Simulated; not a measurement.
# Be2ZnTe3: from a guess to a relaxed structure, part 2 of 2

Where does this trial cell of Be2ZnTe3 go when cell and atoms are let free?

DFT PBE, scalar-relativistic, plane waves, PAW. The steps go on from the part before.

## (4) Relaxation on the finer mesh

The end of the coarse run is made exact in the group found at a tolerance of 0.06 Å and reduced to its primitive cell.

Input file input.yaml:

```yaml
crystal:
  lattice:
    - [4.1300143851, 0.0, 0.0]
    - [-2.0650071925, 3.5766973755, 0.0]
    - [0.0, 0.0, 10.1436213271]
  atoms:
    - { symbol: Be, position: [0.0, 0.0, 0.9924403921] }
    - { symbol: Be, position: [0.3333333333, 0.6666666667, 0.674180723] }
    - { symbol: Zn, position: [0.6666666667, 0.3333333333, 0.3361693569] }
    - { symbol: Te, position: [0.3333333333, 0.6666666667, 0.9161364619] }
    - { symbol: Te, position: [0.6666666667, 0.3333333333, 0.5980548158] }
    - { symbol: Te, position: [0.0, 0.0, 0.2330182504] }
basis:
  ecutwfc: 420
kpoints:
  mp_grid: { grid: [12, 12, 4] }
hamiltonian:
  xc: pbe
scf:
  occupations: { method: gaussian, width: 0.02 }
output:
  forces: true
  stress: true
  eigenvalues: true
  write_density: true
  write_potential: true
  elf: true
  volumetric_format: npy
relax:
  adjacent_minimum: "off"
  f_tol: 0.01
  max_steps: 80
  cell: { stress_tol: 0.05 }
```

Launch:

```sh
> dft run input.yaml --threads 1 --pin off --max-ram 2560MiB --backend cpu --events-out ev --progress --plain --runs-dir out
```

Output, cut to the lines that bear on the results:

```text
Warning: RAYON_NUM_THREADS=1 ignored (pool sized by the plan → 1); use --threads N
[...]
Pseudopotentials: kind: paw
Pseudopotential: Be, paw, valence charge 2, recommended cutoff 420 eV (normal), Be.paw
Pseudopotential: Zn, paw, valence charge 12, recommended cutoff 420 eV (normal), Zn.paw
Pseudopotential: Te, paw, valence charge 16, recommended cutoff 420 eV (normal), Te.paw
Functional definition: PBE
[...]
Crystal: 6 atoms, lattice volume = 149.840 Å³
Basis set: ecut = 420 eV, 2877 PW (Γ), exchange–correlation on 60×60×144 points (8 copies of the dense FFT grid, shifted against one another)
Bands: 39, of which v1, the nominal top of the filled ones, is band 32 counted from 1 (31 counted from 0)
Symmetry: 6 space group operations
Space group: P3m1 (ITA 156), of the structure as read, at distance tolerance 5.3e-5 Å
k-points: 69 of 576 (time reversal used)
[...]
--- Band table (eV; the first three rows and the last of 69) ---
[...]
--- Relaxed structure (3 steps of the walk, 2 accepted, 1 SCFs on fresh bases) ---
  F+E_penalty+E_count = -24446.63081074 eV   max|allowed force component| = 6.972e-3 eV/Å   (the final SCF, on the basis selected at the relaxed cell)
  cell:  # Å, volume = 149.5624 Å³
    - [4.125754578500973, -2.8837845055900514e-11, -1.9060606777141785e-20]
    - [-2.0628772892255127, 3.573008274776221, 9.788286297657281e-20]
    - [-4.681426246411171e-20, 2.5057051622032918e-19, 10.145773296647256]
  atoms:
    - { symbol: Be, position: [9.45730234460631e-21, -9.457302344210574e-21, 0.9926206098079227] }
    - { symbol: Be, position: [0.3333333333333332, 0.6666666666666666, 0.6739880244023171] }
    - { symbol: Zn, position: [0.6666666666666666, 0.3333333333333333, 0.33631852485121005] }
    - { symbol: Te, position: [0.3333333333333332, 0.6666666666666666, 0.916005802348816] }
    - { symbol: Te, position: [0.6666666666666666, 0.3333333333333333, 0.5977575873747019] }
    - { symbol: Te, position: [1.5281378995597687e-20, -1.5281378994955768e-20, 0.23330945131503214] }
```

Wall time 5.8 min (1 thread of Intel Xeon at 2.50GHz (Skylake/Cascade Lake), shared host); peak memory 0.62 GiB.

Step by step:

| step | energy from step 1 (eV/cell) | largest force component (eV/Å) | pressure (GPa) | volume (Å³) |
| --- | --- | --- | --- | --- |
| 1 | 0.0000 | 0.0359 | -0.12 | 149.84 |
| 2 | 0.0000 | 0.0404 | 0.04 | 149.40 |
| 3 | -0.0004 | 0.0070 | -0.02 | 149.56 |
| 4 | -0.0003 | 0.0070 | -0.02 | 149.56 |

Step 1 is the start. Step 4 repeats the geometry before it on a plane-wave basis chosen anew for that cell, so its energy need not be comparable with the rows above. Step 2 was tried and not accepted.

|  | before | after | change |
| --- | --- | --- | --- |
| a (Å) | 4.130 | 4.126 | -0.1 % |
| b (Å) | 4.130 | 4.126 | -0.1 % |
| c (Å) | 10.144 | 10.146 | 0.0 % |
| volume (Å³/atom) | 24.97 | 24.93 | -0.2 % |
| shortest distance (Å) | 2.440 | 2.442 | +0.1 % |
| space group (0.01 Å) | P3m1 | P3m1 | same |

Forces and stress were held to the start's 6 operations: a distortion of lower symmetry was not tested.

Density in a lattice plane of the grid's cell (edges 4.13 and 10.15 Å, at 0.333 of the third edge), which holds Zn and Te.

Values in e/Å³, 12 rows by 6 columns:
```
 0.25  0.45  0.25  0.06  0.02  0.06
 0.11  0.17  0.11  0.04  0.02  0.04
 0.07  0.07  0.07  0.09  0.12  0.09
 0.20  0.10  0.20  0.64  2.18  0.64
 0.23  0.09  0.23  2.43 15.87  2.42
 0.09  0.03  0.09  0.38  0.71  0.38
 0.06  0.03  0.06  0.27  0.71  0.27
 0.18  0.14  0.18  1.46 45.27  1.45
 0.26  0.33  0.26  0.26  0.52  0.26
 0.13  0.20  0.13  0.06  0.04  0.06
 0.06  0.10  0.06  0.02  0.01  0.02
 0.17  0.29  0.17  0.05  0.01  0.05
```
Columns run along the first of these edges and rows up along the second, over one cell in 6 and 12 even steps from the bottom left corner. Atoms in the plane (fractional): Zn at (0.67, 0.34), Te at (0.67, 0.60).

ELF in the same plane.

Ten even steps from ' ' (0.00) to '@' (0.83):
```
@@@@@@@@**::    ..++
%%%%%%%%**..    ..==
++####**--        ::
::==++--..          
..::::..::--==++==::
++::::==####****####
%%==--##%%++::::==##
%%==--####--    ::**
##::..++##++::..==**
==    ::**##########
..    ..--++++++++==
........::::....::::
--======::..      ::
**######--..    ..::
########**::::::::==
########++--::..::==
==****++--..      ::
..::::::..          
::====--..        ..
##@@@@%%++..      --
```
Columns run along the first of these edges and rows up along the second, over one cell in 10 and 20 even steps from the bottom left corner. Atoms in the plane (fractional): Zn at (0.67, 0.34), Te at (0.67, 0.60).

Both are smooth fields of the valence electrons: close to the nuclei they are not physical.

The highest ELF values outside the cores: 0.90 on the Be–Te line, 1.1 Å from Be; 0.72 on the Te–Zn line, 1.3 Å from Te; 0.68 beside Te, off the lines to its neighbours, 1.3 Å from Te.

## (5) Variant: chi_scale 0.1

Input file input.yaml:

```yaml
crystal:
  lattice:
    - [4.1257545785, 0.0, 0.0]
    - [-2.0628772892, 3.5730082748, 0.0]
    - [0.0, 0.0, 10.1457732966]
  atoms:
    - { symbol: Be, position: [0.0, 0.0, 0.9926206098] }
    - { symbol: Be, position: [0.3333333333, 0.6666666667, 0.6739880244] }
    - { symbol: Zn, position: [0.6666666667, 0.3333333333, 0.3363185249] }
    - { symbol: Te, position: [0.3333333333, 0.6666666667, 0.9160058023] }
    - { symbol: Te, position: [0.6666666667, 0.3333333333, 0.5977575874] }
    - { symbol: Te, position: [0.0, 0.0, 0.2333094513] }
basis:
  ecutwfc: 420
kpoints:
  mp_grid: { grid: [12, 12, 4] }
hamiltonian:
  xc: pbe
scf:
  occupations: { method: gaussian, width: 0.02 }
  initial_density: { chi_scale: 0.1 }
output:
  forces: true
  eigenvalues: true
  stress: true
```

Launch:

```sh
> dft run input.yaml --threads 1 --pin off --max-ram 2560MiB --backend cpu --events-out ev --progress --plain --runs-dir out
```

Output, cut to the lines that bear on the results:

```text
Warning: RAYON_NUM_THREADS=1 ignored (pool sized by the plan → 1); use --threads N
[...]
[... 5 set-up lines as earlier in the session ...]
[...]
Crystal: 6 atoms, lattice volume = 149.562 Å³
Basis set: ecut = 420 eV, 2877 PW (Γ), exchange–correlation on 60×60×144 points (8 copies of the dense FFT grid, shifted against one another)
Bands: 39, of which v1, the nominal top of the filled ones, is band 32 counted from 1 (31 counted from 0)
[... 2 set-up lines as earlier in the session ...]
k-points: 69 of 576 (time reversal used)
[...]
SCF iter   1: F=—  HF=-24446.982516 eV  |F-HF|=—  |Δ(HF+E_count)|=         —  Δρ=2.97e-2  dr2=1.50e0  ethr=3.10e-3  ⟨swp⟩=8.6  Hψ=12649  notcnv=0
[...]
SCF iter  10: F=-24446.630811 eV  HF=-24446.630811 eV  |F-HF|=1.89e-9  |Δ(HF+E_count)|=   1.39e-7  Δρ=2.24e-6  dr2=1.60e-8  ethr=1.56e-10  ⟨swp⟩=5.8  Hψ=9802  notcnv=0
[...]
SCF converged after 10 iterations
Free energy (F): -24446.630811 eV
[...]
E sigma→0 (E₀):  -24446.630811 eV
Fermi energy:    8.102079 eV
[...]
--- Forces (eV/Å), atoms counted from 1 ---
  atom   1  Be    -0.00000000     0.00000000    -0.00125960
  atom   2  Be    -0.00000000    -0.00000000    -0.00353712
  atom   3  Zn    -0.00000000     0.00000000    -0.00085148
  atom   4  Te    -0.00000000     0.00000000     0.00006844
  atom   5  Te    -0.00000000     0.00000000    -0.00137695
  atom   6  Te     0.00000000     0.00000000     0.00696490
[...]
--- Stress (GPa, compression-positive) ---
       -0.034295       0.000000       0.000000
       -0.000000      -0.034295       0.000000
        0.000000       0.000000       0.009952
  P = ⅓ Tr σ = -0.0195 GPa (-0.195 kbar)
--- Band table (eV; the first three rows and the last of 69) ---
[...]
```

Wall time 89 s (1 thread of Intel Xeon at 2.50GHz (Skylake/Cascade Lake), shared host); peak memory 0.57 GiB.

```
    run     ending  energy change  pressure (GPa)  gap (eV)  force (eV/Å)  cycles     time
 step 4  converged              0             0.0      1.87          0.01       -  5.8 min
variant  converged   0.0 meV/atom             0.0      1.87          0.01      10     89 s
```

Same state: the changed start leaves the energy within 0.5 meV/atom.

## (6) Results

The summary covers parts 1 to 2. Changes of volume or cell count from the first structure of part 1.

```
                              quantity                                                                        value
symmetry at the end (tolerance 0.02 Å)                                                   space group P3m1 (No. 156)
                     conventional cell  a = 4.126 Å, b = 4.126 Å, c = 10.146 Å, α = 90.00°, β = 90.00°, γ = 120.00°
                                volume                                                                24.93 Å³/atom
              energy over the elements                                                                -0.37 eV/atom
                       gap on the mesh                                                                      1.87 eV
```

**Reading.** The space group P3m1 (No. 156) is kept, and the volume per atom grows by 12.6 % from the first guess. It lies below the elements, which doesn't yet make it stable: competing phases were not computed in this session. No finished test with a distortion of lower symmetry is shown, so the end may be a saddle point. Spin-orbit coupling is left out, which matters for the bands of Te.
